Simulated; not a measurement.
# Rb3Li2: what a guessed cell relaxes into, part 2 of 2

Where does this trial cell of Rb3Li2 go when cell and atoms are let free?

DFT PBE, scalar-relativistic, plane waves, PAW.

### 4 Final relaxation

The end of the coarse run is made exact in the group found at a tolerance of 0.06 Å and reduced to its primitive cell.

File input.yaml:

```yaml
crystal:
  lattice:
    - [7.1454964048, 0.0, 0.0]
    - [0.0, 7.1454964048, 0.0]
    - [0.0, 0.0, 7.1454964048]
  atoms:
    - { symbol: Rb, position: [0.0, 0.5, 0.5] }
    - { symbol: Rb, position: [0.5, 0.0, 0.5] }
    - { symbol: Rb, position: [0.5, 0.5, 0.0] }
    - { symbol: Li, position: [0.5, 0.5, 0.5] }
    - { symbol: Li, position: [0.0, 0.0, 0.0] }
basis:
  ecutwfc: 420
kpoints:
  mp_grid: { grid: [6, 6, 6] }
hamiltonian:
  xc: pbe
scf:
  occupations: { method: gaussian, width: 0.1 }
output:
  forces: true
  stress: true
  eigenvalues: true
relax:
  adjacent_minimum: "off"
  f_tol: 0.01
  max_steps: 80
  cell: { stress_tol: 0.05 }
```

Run with:

```bash
$ dft run input.yaml --threads 1 --pin off --max-ram 2048MiB --backend cpu --events-out ev --progress --plain --runs-dir out
```

Log, shortened:

```text
Warning: RAYON_NUM_THREADS=1 ignored (pool sized by the plan → 1); use --threads N
[...]
Pseudopotentials: kind: paw
Pseudopotential: Rb, paw, valence charge 9, recommended cutoff 420 eV (normal), Rb.paw
Pseudopotential: Li, paw, valence charge 3, recommended cutoff 420 eV (normal), Li.paw
Functional definition: PBE
[...]
Crystal: 5 atoms, lattice volume = 364.836 Å³
Basis set: ecut = 420 eV, 7123 PW (Γ), exchange–correlation on 96×96×96 points (8 copies of the dense FFT grid, shifted against one another)
Bands: 22, of which v1, the nominal top of the filled ones, is band 17 counted from 1 (16 counted from 0)
Symmetry: 48 space group operations
Space group: Pm-3m (ITA 221), of the structure as read, at distance tolerance 7.1e-5 Å
k-points: 20 of 216
[...]
SCF iter   1: F=—  HF=-10209.937829 eV  |F-HF|=—  |Δ(HF+E_count)|=         —  Δρ=7.95e-4  dr2=1.47e-2  ethr=1.77e-3  ⟨swp⟩=6.7  Hψ=2230  notcnv=0
[...]
  atom   3  Rb     0.00000000     0.00000000     0.00000000
  atom   4  Li     0.00000000    -0.00000000     0.00000000
  atom   5  Li    -0.00000000    -0.00000000    -0.00000000
[...]
--- Stress (GPa, compression-positive) ---
        0.026027      -0.000000       0.000000
       -0.000000       0.026027       0.000000
        0.000000       0.000000       0.026027
  P = ⅓ Tr σ = 0.0260 GPa (0.260 kbar)
--- Band table (eV; the first three rows and the last of 20) ---
[... band rows left out ...]
[...]
--- Relaxed structure (1 steps of the walk, 1 accepted, 1 SCFs on fresh bases) ---
  F+E_penalty+E_count = -10209.93630137 eV   max|allowed force component| = 1.369e-29 eV/Å   (the final SCF, on the basis selected at the relaxed cell)
  cell:  # Å, volume = 364.8356 Å³
    - [7.1454964048, 0.0, 0.0]
    - [0.0, 7.1454964048, 0.0]
    - [0.0, 0.0, 7.1454964048]
  atoms:
    - { symbol: Rb, position: [0.0, 0.5, 0.5] }
    - { symbol: Rb, position: [0.5, 0.0, 0.5] }
    - { symbol: Rb, position: [0.5, 0.5, 0.0] }
    - { symbol: Li, position: [0.5, 0.5, 0.5] }
    - { symbol: Li, position: [0.0, 0.0, 0.0] }
```

Run time: 14 s. Hardware: 1 thread of Arm Neoverse V2, shared host; peak memory 0.5 GiB.

The steps of the relaxation:

| step | energy from step 1 (eV/cell) | largest force component (eV/Å) | pressure (GPa) | volume (Å³) |
| --- | --- | --- | --- | --- |
| 1 | 0.0000 | 0.0000 | 0.03 | 364.84 |
| 2 | 0.0000 | 0.0000 | 0.03 | 364.84 |

Step 1 is the start. Step 2 repeats the geometry before it on a plane-wave basis chosen anew for that cell, so its energy need not be comparable with the rows above.

|  | before | after | change |
| --- | --- | --- | --- |
| a (Å) | 7.145 | 7.145 | 0.0 % |
| b (Å) | 7.145 | 7.145 | 0.0 % |
| c (Å) | 7.145 | 7.145 | 0.0 % |
| volume (Å³/atom) | 72.97 | 72.97 | 0.0 % |
| shortest distance (Å) | 3.573 | 3.573 | 0.0 % |
| space group (0.01 Å) | Pm-3m | Pm-3m | same |

The run keeps the 48 symmetry operations of the start, so it could not have lowered the symmetry.

### 5 Changing settings: occupations.method cold, occupations.width 0.15, dr2_threshold 1.0e-08, accuracy low

input.yaml, as its differences from that of step 4:

```diff
@@ -18,11 +18,8 @@
 scf:
-  occupations: { method: gaussian, width: 0.1 }
+  occupations: { method: cold, width: 0.15 }
+  convergence: { dr2_threshold: 1.0e-08 }
 output:
   forces: true
+  eigenvalues: true
   stress: true
-  eigenvalues: true
-relax:
-  adjacent_minimum: "off"
-  f_tol: 0.01
-  max_steps: 80
-  cell: { stress_tol: 0.05 }
+accuracy: low
```

Run with:

```bash
$ dft run input.yaml --threads 1 --pin off --max-ram 2048MiB --backend cpu --events-out ev --progress --plain --runs-dir out
```

Log, shortened:

```text
Warning: output.stress: scf.convergence.dr2_threshold = 1e-8 eV is looser than the 5e-10 eV advised for a printed stress (1e-10 eV for each atom of the cell: 5). What an SCF threshold leaves in a stress goes as its square root, and in the free energy as the threshold itself, and one [...]
Warning: RAYON_NUM_THREADS=1 ignored (pool sized by the plan → 1); use --threads N
[...]
[... 4 set-up lines as earlier in the session ...]
[...]
Crystal: 5 atoms, lattice volume = 364.836 Å³
Basis set: ecut = 420 eV, 7123 PW (Γ), exchange–correlation on 96×96×96 points (8 copies of the dense FFT grid, shifted against one another)
Bands: 22, of which v1, the nominal top of the filled ones, is band 17 counted from 1 (16 counted from 0)
[... 2 set-up lines as earlier in the session ...]
k-points: 20 of 216
[...]
SCF iter   8: F=-10209.929585 eV  HF=-10209.929585 eV  |F-HF|=5.24e-10  |Δ(HF+E_count)|=   1.57e-9  S|Δr|=    0.00e0  Δρ=6.28e-7  dr2=2.65e-9  ethr=3.03e-11  ⟨swp⟩=7.6  Hψ=2063  notcnv=0
[...]
SCF converged after 8 iterations
Stability not checked: this state was not tested for a lower state beside it, because cold or Methfessel-Paxton smearing, or corrected tetrahedra, fill the levels in a way that the test cannot read (fill_not_monotonic; see scf.lower_state_search)
Free energy (F): -10209.929585 eV
[...]
E sigma→0 (E₀):  -10209.927725 eV
Entropy (-TS):   -0.005579 eV (-1.116 meV/atom)
Fermi energy:    1.136174 eV
[...]
--- Forces (eV/Å), atoms counted from 1 ---
  atom   1  Rb     0.00000000     0.00000000     0.00000000
  atom   2  Rb    -0.00000000    -0.00000000    -0.00000000
  atom   3  Rb     0.00000000    -0.00000000     0.00000000
  atom   4  Li     0.00000000     0.00000000     0.00000000
  atom   5  Li    -0.00000000    -0.00000000    -0.00000000
[...]
--- Stress (GPa, compression-positive) ---
        0.022564      -0.000000       0.000000
       -0.000000       0.022564       0.000000
        0.000000       0.000000       0.022564
  P = ⅓ Tr σ = 0.0226 GPa (0.226 kbar)
--- Band table (eV; the first three rows and the last of 20) ---
[... band rows left out ...]
[...]
```

It took 6.1 s on 1 thread of Arm Neoverse V2, shared host; peak memory 0.48 GiB.

```csv
run,ending,energy change,pressure (GPa),gap (eV),force (eV/Å),cycles,time
step 4,converged,0,0.0,0.00,0.00,-,14 s
variant,converged,-0.7 meV/atom (σ→0),0.0,0.00,0.00,8,6.1 s
```

Changing the smearing and convergence setting moves the energy by -0.7 meV/atom (σ→0 values).

### 6 Results

What follows sums up all 2 parts. Changes of volume or cell count from the first structure of part 1.

| quantity | value |
| --- | --- |
| symmetry at the end (tolerance 0.05 Å) | space group Pm-3m (No. 221) |
| conventional cell | a = 7.145 Å, b = 7.145 Å, c = 7.145 Å, α = 90.00°, β = 90.00°, γ = 90.00° |
| volume | 72.97 Å³/atom |
| energy over the elements | +0.30 eV/atom |
| gap on the mesh | none (metal) |

In words: The space group Pm-3m (No. 221) is kept, and the volume per atom grows by 144.2 % from the first guess. The formation energy is positive, so the separate elements lie lower. No finished test with a distortion of lower symmetry is shown, so the end may be a saddle point.
